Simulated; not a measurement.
# Mg3MoBr2: from a guess to a relaxed structure, part 2 of 2

Where does this trial cell of Mg3MoBr2 go when cell and atoms are let free?

DFT PBE, scalar-relativistic, plane waves, PAW.

## Step 4: Relaxation on the finer mesh

The end of the coarse run is made exact in the group found at a tolerance of 0.06 Å and reduced to its primitive cell.

input.yaml reads:

```yaml
crystal:
  lattice:
    - [5.3536563487, 0.0, 0.0]
    - [-2.6768281743, 4.6364024011, 0.0]
    - [0.0, 0.0, 10.6938847418]
  atoms:
    - { symbol: Mg, position: [0.3333333333, 0.6666666667, 0.0] }
    - { symbol: Mg, position: [0.6666666667, 0.3333333333, 0.0] }
    - { symbol: Mg, position: [0.0, 0.0, 0.0] }
    - { symbol: Mo, position: [0.0, 0.0, 0.5], spin: 3.4 }
    - { symbol: Br, position: [0.0, 0.0, 0.738849931] }
    - { symbol: Br, position: [0.0, 0.0, 0.261150069] }
basis:
  ecutwfc: 420
kpoints:
  mp_grid: { grid: [12, 12, 4] }
hamiltonian:
  xc: pbe
scf:
  occupations: { method: gaussian, width: 0.1 }
output:
  forces: true
  stress: true
  eigenvalues: true
  populations: true
magnetization:
  spin_polarized: true
relax:
  adjacent_minimum: "off"
  f_tol: 0.01
  max_steps: 80
  cell: { stress_tol: 0.05 }
```

The run is started by

```
$ dft run input.yaml --threads 1 --pin off --max-ram 2560MiB --backend cpu --events-out ev --progress --plain --runs-dir out
```

Log (excerpt; [...] marks lines left out):

```text
Warning: RAYON_NUM_THREADS=1 ignored (pool sized by the plan → 1); use --threads N
[...]
Pseudopotentials: kind: paw
Pseudopotential: Mg, paw, valence charge 10, recommended cutoff 420 eV (normal), Mg.paw
Pseudopotential: Mo, paw, valence charge 14, recommended cutoff 420 eV (normal), Mo.paw
Pseudopotential: Br, paw, valence charge 7, recommended cutoff 420 eV (normal), Br.paw
Functional definition: PBE
[...]
Crystal: 6 atoms, lattice volume = 265.440 Å³
Basis set: ecut = 420 eV, 5165 PW (Γ), exchange–correlation on 72×72×144 points (8 copies of the dense FFT grid, shifted against one another)
Bands: 37, of which v1, the nominal top of the filled ones, is band 29 counted from 1 (28 counted from 0)
Symmetry: 24 space group operations
Space group: P6/mmm (ITA 191), of the structure as read, at distance tolerance 6.4e-5 Å
[...]
  F+E_penalty+E_count = -16291.27465603 eV   max|allowed force component| = 8.240e-3 eV/Å   (the final SCF, on the basis selected at the relaxed cell)
  cell:  # Å, volume = 265.4405 Å³
    - [5.3536563486965125, -2.8867507787831933e-11, 0.0]
    - [-2.6768281743232563, 4.636402401117454, 0.0]
    - [0.0, 0.0, 10.6938847418]
  atoms:
    - { symbol: Mg, position: [0.3333333333333332, 0.6666666666666666, 0.0] }
    - { symbol: Mg, position: [0.6666666666666666, 0.3333333333333332, 0.0] }
    - { symbol: Mg, position: [0.0, 0.0, 0.0] }
    - { symbol: Mo, position: [0.0, 0.0, 0.4999999999999999] }
    - { symbol: Br, position: [0.0, 0.0, 0.7388499309999998] }
    - { symbol: Br, position: [0.0, 0.0, 0.26115006899999993] }
--- Löwdin populations: 6 sites ---
  site symbol       q [e]    m [muB]
     0     Mg      9.4554    -0.0067
     1     Mg      9.4554    -0.0067
     2     Mg      9.3103    -0.0100
     3     Mo     13.6287     4.7689
     4     Br      7.5216     0.0301
     5     Br      7.5216     0.0301
  spilling = 0.019088 (of n_electrons = 58.000000)
```

It took 2 min on 1 thread of Arm Neoverse V2, shared host; peak memory 1 GiB.

Step by step:

| step | E - E(step 1) (eV/cell) | largest force component (eV/Å) | pressure (GPa) | volume (Å³) |
| --- | --- | --- | --- | --- |
| 1 | 0.0000 | 0.0082 | 0.00 | 265.44 |
| 2 | 0.0000 | 0.0082 | 0.00 | 265.44 |

Step 1 is the start. Step 2 repeats the geometry before it on a plane-wave basis chosen anew for that cell, so its energy need not be comparable with the rows above.

|  | before | after | change |
| --- | --- | --- | --- |
| a (Å) | 5.354 | 5.354 | 0.0 % |
| b (Å) | 5.354 | 5.354 | 0.0 % |
| c (Å) | 10.694 | 10.694 | 0.0 % |
| volume (Å³/atom) | 44.24 | 44.24 | 0.0 % |
| shortest distance (Å) | 2.554 | 2.554 | 0.0 % |
| space group (0.01 Å) | P6/mmm | P6/mmm | same |

Forces and stress were held to the start's 24 operations: a distortion of lower symmetry was not tested.

Site by site:

| atom | moment in the atom's sphere (μB) | Löwdin electrons |
| --- | --- | --- |
| Mg1 | -0.01 | 9.46 |
| Mg2 | -0.01 | 9.46 |
| Mg3 | -0.01 | 9.31 |
| Mo4 | 3.09 | 13.63 |
| Br5 | 0.01 | 7.52 |
| Br6 | 0.01 | 7.52 |

The Löwdin counts miss 1.11 of the 58 electrons, which the atomic orbitals do not span, so they are no charges.

## Step 5: Changing settings: mp_grid.grid [15, 15, 5]

input.yaml, as its differences from that of step 4:

```diff
@@ -15,3 +15,3 @@
 kpoints:
-  mp_grid: { grid: [12, 12, 4] }
+  mp_grid: { grid: [15, 15, 5] }
 hamiltonian:
@@ -22,11 +22,5 @@
   forces: true
+  eigenvalues: true
   stress: true
-  eigenvalues: true
-  populations: true
 magnetization:
   spin_polarized: true
-relax:
-  adjacent_minimum: "off"
-  f_tol: 0.01
-  max_steps: 80
-  cell: { stress_tol: 0.05 }
```

The run is started by

```
$ dft run input.yaml --threads 1 --pin off --max-ram 2560MiB --backend cpu --events-out ev --progress --plain --runs-dir out
```

Log:

```text
Warning: RAYON_NUM_THREADS=1 ignored (pool sized by the plan → 1); use --threads N
[... 10 set-up lines as earlier in the session ...]
Crystal: 6 atoms, lattice volume = 265.440 Å³
Basis set: ecut = 420 eV, 5165 PW (Γ), exchange–correlation on 72×72×144 points (8 copies of the dense FFT grid, shifted against one another)
Bands: 37, of which v1, the nominal top of the filled ones, is band 29 counted from 1 (28 counted from 0)
[... 2 set-up lines as earlier in the session ...]
Magnetic group: BNS 191.233 (UNI 1463), of the structure as read, at distance tolerance 6.4e-5 Å
k-points: 81 of 1125
[... 7 set-up lines as earlier in the session ...]
Initial density: superposition of atomic densities (chi_scale 0.1, normalization cell, long waves 49 % of neutral atoms (reshape's long-wave potential 1.49 eV rms, cloud 2.61 Å wide))
Starting moments: Σ|m| = 3.4 μB on 1 of 6 sites
[... 2 set-up lines as earlier in the session ...]
SCF iter   1: F=—  HF=-16296.294080 eV  |F-HF|=—  |Δ(HF+E_count)|=         —  Δρ=3.26e-2 (↑3.26e-2 ↓2.27e-2)  dr2=6.28e1  dr2_m=2.03e-1  M=2.688 μB ∫|m|=3.323 μB  β_m=0.30  ethr=3.10e-3  ⟨swp⟩=10.3  Hψ=31868  notcnv=0
Mixer restart at iter 1: flushing history
preconditioner: auto → none  [metal: Δε(μ)=0.002 eV  Ē_g=4.142 eV  σ=0.100 eV  W_gap=0.01  n_scr=36 (ndim 8)  ℏωp=10.7 eV  f_vac=0.237  D(μ)=7.31/eV (n_scr^D=48)  sad-step TF]
SCF iter   2: F=—  HF=-16294.246134 eV  |F-HF|=—  |Δ(HF+E_count)|=    2.05e0  Δρ=1.73e-2 (↑1.73e-2 ↓1.72e-2)  dr2=2.92e1  dr2_m=7.30e-2  M=3.405 μB ∫|m|=3.756 μB  β_m=0.53  ethr=3.10e-3  ⟨swp⟩=3.7  Hψ=11349  notcnv=0  defer=157
SCF iter   3: F=—  HF=-16291.300241 eV  |F-HF|=—  |Δ(HF+E_count)|=    2.95e0  Δρ=1.56e-2 (↑1.56e-2 ↓5.76e-3)  dr2=6.88e0  dr2_m=1.63e-1  M=4.521 μB ∫|m|=4.594 μB  β_m=0.45  ethr=3.10e-3  ⟨swp⟩=5.8  Hψ=16723  notcnv=0  defer=331
SCF iter   4: F=—  HF=-16291.142078 eV  |F-HF|=—  |Δ(HF+E_count)|=   1.58e-1  Δρ=1.01e-2 (↑1.01e-2 ↓6.29e-3)  dr2=3.27e-1  dr2_m=1.39e-1  M=4.887 μB ∫|m|=5.020 μB  β_m=0.49  ethr=3.10e-3  ⟨swp⟩=3.4  Hψ=10744  notcnv=0  defer=325
SCF iter   5: F=—  HF=-16291.250178 eV  |F-HF|=—  |Δ(HF+E_count)|=   1.08e-1  Δρ=6.07e-3 (↑6.07e-3 ↓2.76e-3)  dr2=2.08e-1  dr2_m=4.43e-2  M=4.880 μB ∫|m|=5.057 μB  β_m=0.57  ethr=5.63e-4  ⟨swp⟩=2.1  Hψ=9284  notcnv=0  defer=315
SCF iter   6: F=—  HF=-16291.279845 eV  |F-HF|=—  |Δ(HF+E_count)|=   2.97e-2  Δρ=1.04e-3 (↑1.04e-3 ↓4.96e-4)  dr2=3.22e-2  dr2_m=5.50e-4  M=4.835 μB ∫|m|=5.073 μB  β_m=0.64  ethr=3.59e-4  ⟨swp⟩=2.9  Hψ=9277  notcnv=0  defer=278
SCF iter   7: F=—  HF=-16291.273788 eV  |F-HF|=—  |Δ(HF+E_count)|=   6.06e-3  Δρ=4.57e-4 (↑4.57e-4 ↓2.62e-4)  dr2=1.15e-3  dr2_m=1.75e-4  M=4.800 μB ∫|m|=5.058 μB  β_m=0.75  ethr=5.54e-5  ⟨swp⟩=2.1  Hψ=8610  notcnv=0  defer=276
SCF iter   8: F=—  HF=-16291.273986 eV  |F-HF|=—  |Δ(HF+E_count)|=   1.98e-4  Δρ=2.46e-4 (↑2.46e-4 ↓1.05e-4)  dr2=7.08e-4  dr2_m=5.12e-5  M=4.783 μB ∫|m|=5.061 μB  β_m=0.72  ethr=1.99e-6  ⟨swp⟩=2.0  Hψ=8338  notcnv=0  defer=278
SCF iter   9: F=—  HF=-16291.273934 eV  |F-HF|=—  |Δ(HF+E_count)|=   5.25e-5  Δρ=9.42e-5 (↑9.42e-5 ↓4.23e-5)  dr2=1.17e-4  dr2_m=8.69e-6  M=4.784 μB ∫|m|=5.065 μB  β_m=0.76  ethr=1.22e-6  ⟨swp⟩=1.4  Hψ=6170  notcnv=0  defer=277
SCF iter  10: F=—  HF=-16291.273927 eV  |F-HF|=—  |Δ(HF+E_count)|=   6.41e-6  Δρ=1.48e-5 (↑1.48e-5 ↓1.45e-5)  dr2=8.22e-6  dr2_m=3.42e-7  M=4.784 μB ∫|m|=5.067 μB  β_m=0.88  ethr=2.02e-7  ⟨swp⟩=2.0  Hψ=7148  notcnv=0  defer=277
SCF iter  11: F=—  HF=-16291.274104 eV  |F-HF|=—  |Δ(HF+E_count)|=   1.77e-4  Δρ=5.28e-6 (↑3.96e-6 ↓5.28e-6)  dr2=1.48e-7  dr2_m=3.20e-8  M=4.784 μB ∫|m|=5.069 μB  β_m=0.90  ethr=1.42e-8  ⟨swp⟩=2.2  Hψ=9251  notcnv=0  defer=277
SCF iter  12: F=—  HF=-16291.274105 eV  |F-HF|=—  |Δ(HF+E_count)|=   2.37e-7  Δρ=4.47e-6 (↑4.47e-6 ↓2.00e-6)  dr2=3.11e-7  dr2_m=1.39e-8  M=4.783 μB ∫|m|=5.069 μB  β_m=0.90  ethr=2.55e-10  ⟨swp⟩=2.0  Hψ=10312  notcnv=0  defer=277
SCF iter  13: F=—  HF=-16291.274105 eV  |F-HF|=—  |Δ(HF+E_count)|=   2.48e-9  Δρ=6.97e-7 (↑6.97e-7 ↓4.02e-7)  dr2=3.78e-9  dr2_m=3.52e-10  M=4.783 μB ∫|m|=5.069 μB  β_m=0.84  ethr=2.55e-10  ⟨swp⟩=2.0  Hψ=8570  notcnv=0  defer=277
SCF iter  14: F=-16291.274105 eV  HF=-16291.274105 eV  |F-HF|=4.07e-10  |Δ(HF+E_count)|=   1.02e-9  Δρ=2.43e-7 (↑2.43e-7 ↓1.85e-7)  dr2=6.91e-10  dr2_m=6.92e-11  M=4.783 μB ∫|m|=5.069 μB  ethr=6.51e-12  ⟨swp⟩=10.6  Hψ=25140  notcnv=0
SCF 1 converged in 14 iterations: F = -16291.274105 eV  dr2 = 6.91e-10
SCF converged after 14 iterations
Magnetization: 4.7833 μB (31.3916 up, 26.6084 down)
Absolute magnetization: 5.0677 μB (∫|ρ↑−ρ↓|, with the PAW one-centre terms)
Spin contamination: 0.1504 ħ² per cell (⟨S²⟩ above its minimum at these occupations)
Per-site moments (μB) at R_I (Å): [(-0.016619182435054773, 1.2750106603033304), (-0.016619182435054784, 1.2750106603033304), (-0.01013372376354485, 1.151992354507136), (3.091112202870319, 1.0536213734891142), (0.007166523113104815, 1.0536213734891142), (0.007166523113104927, 1.0536213734891142)]
Free energy (F): -16291.274105 eV
Harris-Foulkes:  -16291.274105 eV  (|F-HF|=4.07e-10)
Internal energy: -16291.264397 eV  (E = F + TS)
E sigma→0 (E₀):  -16291.269251 eV
Entropy (-TS):   -0.009708 eV (-1.618 meV/atom)
Fermi energy:    2.002814 eV
--- Per-component energies (eV) ---
  E_band       = -1562.337761
  E_kinetic    = 929.873793
  E_local      = -9212.657948  (includes V_loc(G=0)·N_el)
  E_nonlocal   = 578.302234
  E_hartree    = 3469.204498
  E_xc         = -792.377428
  E_vxc        = -538.693011  (∫ρ·V_xc dr)
  E_paw        = -8575.921883  (= ΣΔE_a)
  E_vpaw       = -257.571868  (= ΣTr[D̂ρ^β])
  E_aug_tail   = 0.000037  (compensation charges beyond the density's cutoff)
  E_ewald      = -2687.687699
  E_smearing   = -0.009708  (= −TS)
  E_closure    = -0.000000  (closes the sum)
  Σ components = -16291.274105   (vs F -16291.274105, Δ=0.00e0)
--- Forces (eV/Å), atoms counted from 1 ---
  atom   1  Mg    -0.00000000     0.00000000     0.00000000
  atom   2  Mg     0.00000000    -0.00000000     0.00000000
  atom   3  Mg     0.00000000    -0.00000000     0.00000000
  atom   4  Mo     0.00000000    -0.00000000     0.00000000
  atom   5  Br    -0.00000000     0.00000000    -0.01235697
  atom   6  Br     0.00000000     0.00000000     0.01235697
  max |Σ_I F_I| component: 9.25e-18 eV/Å
--- Stress (GPa, compression-positive) ---
       -0.012138       0.000000       0.000000
       -0.000000      -0.012138       0.000000
        0.000000       0.000000       0.015301
  P = ⅓ Tr σ = -0.0030 GPa (-0.030 kbar)
--- Band table (eV; the first three rows and the last of 162) ---
  k-point 0 ↑: bands = ["-74.2549", "-74.2526", "-74.1933", "-59.3073", "-41.0780", "-41.0748", "-40.9853", "-40.9853", "-40.9728", "-40.9728", "-40.9727", "-40.9325", "-40.9325", "-33.6284", "-33.5498", "-33.5498", "-13.4219", "-13.2730", "-3.9062", "-2.2229", "-1.9082", "-1.4689", "-1.4689", "-1.1456", "-1.1456", "0.6316", "1.0545", "1.0545", "1.6046", "1.6046", "2.9144", "3.3712", "3.3712", "3.5449", "3.5449", "4.2607", "5.1067"]
  k-point 1 ↑: bands = ["-74.2549", "-74.2526", "-74.1933", "-59.3073", "-41.0780", "-41.0748", "-40.9853", "-40.9853", "-40.9728", "-40.9728", "-40.9727", "-40.9325", "-40.9325", "-33.6284", "-33.5498", "-33.5498", "-13.4189", "-13.2762", "-3.8193", "-2.6506", "-1.5212", "-1.4800", "-1.4800", "-1.1290", "-1.1290", "0.6317", "1.0545", "1.0545", "1.5757", "1.5757", "2.7825", "3.3709", "3.3709", "3.5982", "3.5982", "4.4954", "5.1071"]
  k-point 2 ↑: bands = ["-74.2549", "-74.2526", "-74.1933", "-59.3073", "-41.0780", "-41.0748", "-40.9853", "-40.9853", "-40.9728", "-40.9728", "-40.9727", "-40.9325", "-40.9325", "-33.6284", "-33.5498", "-33.5498", "-13.4139", "-13.2817", "-3.5708", "-3.1460", "-1.4962", "-1.4962", "-1.1942", "-1.1038", "-1.1038", "0.6313", "1.0546", "1.0546", "1.5310", "1.5310", "2.6012", "3.3703", "3.3703", "3.6849", "3.6849", "4.9519", "5.1077"]
  k-point 80 ↓: bands = ["-74.2571", "-74.2571", "-74.1964", "-56.9337", "-41.0771", "-41.0771", "-40.9923", "-40.9847", "-40.9847", "-40.9752", "-40.9730", "-40.9379", "-40.9379", "-31.1738", "-30.7953", "-30.7953", "-13.3715", "-13.2504", "-2.9796", "-2.5358", "-1.6875", "-1.6875", "-1.2932", "-1.2932", "-0.1559", "-0.1559", "0.6877", "4.0040", "4.0439", "4.0439", "4.0947", "4.0947", "4.6429", "4.6429", "5.2982", "5.8530", "5.8530"]
```

Run time: 95 s. Hardware: 1 thread of Arm Neoverse V2, shared host; peak memory 1.2 GiB.

| run | ending | energy change | pressure (GPa) | gap (eV) | abs. moment (μB) | force (eV/Å) | cycles | time |
| --- | --- | --- | --- | --- | --- | --- | --- | --- |
| step 4 | converged | 0 | 0.0 | 0.00 | 5.05 | 0.01 | - | 2 min |
| variant | converged | +0.1 meV/atom | 0.0 | 0.00 | 5.07 | 0.01 | 14 | 95 s |

Changing the k-point mesh hardly moves the energy: +0.1 meV/atom.

## Step 6: Outcome

This closing draws on all 2 parts. Changes of volume or cell count from the first structure of part 1.

| quantity | value |
| --- | --- |
| symmetry at the end (tolerance 0.05 Å) | space group P6/mmm (No. 191) |
| conventional cell | a = 5.354 Å, b = 5.354 Å, c = 10.694 Å, α = 90.00°, β = 90.00°, γ = 120.00° |
| volume | 44.24 Å³/atom |
| energy over the elements | +0.42 eV/atom |
| gap on the mesh | none (metal) |
| total moment | 4.81 μB/cell |

The space group P6/mmm (No. 191) is kept, and the volume per atom grows by 94.4 % from the first guess. The formation energy is positive, so the separate elements lie lower. No finished test with a distortion of lower symmetry is shown, so the end may be a saddle point. Where forces pass 15 eV/Å atoms stand far too close, the PAW spheres overlap strongly and those numbers are rough. Other magnetic orders were not searched.
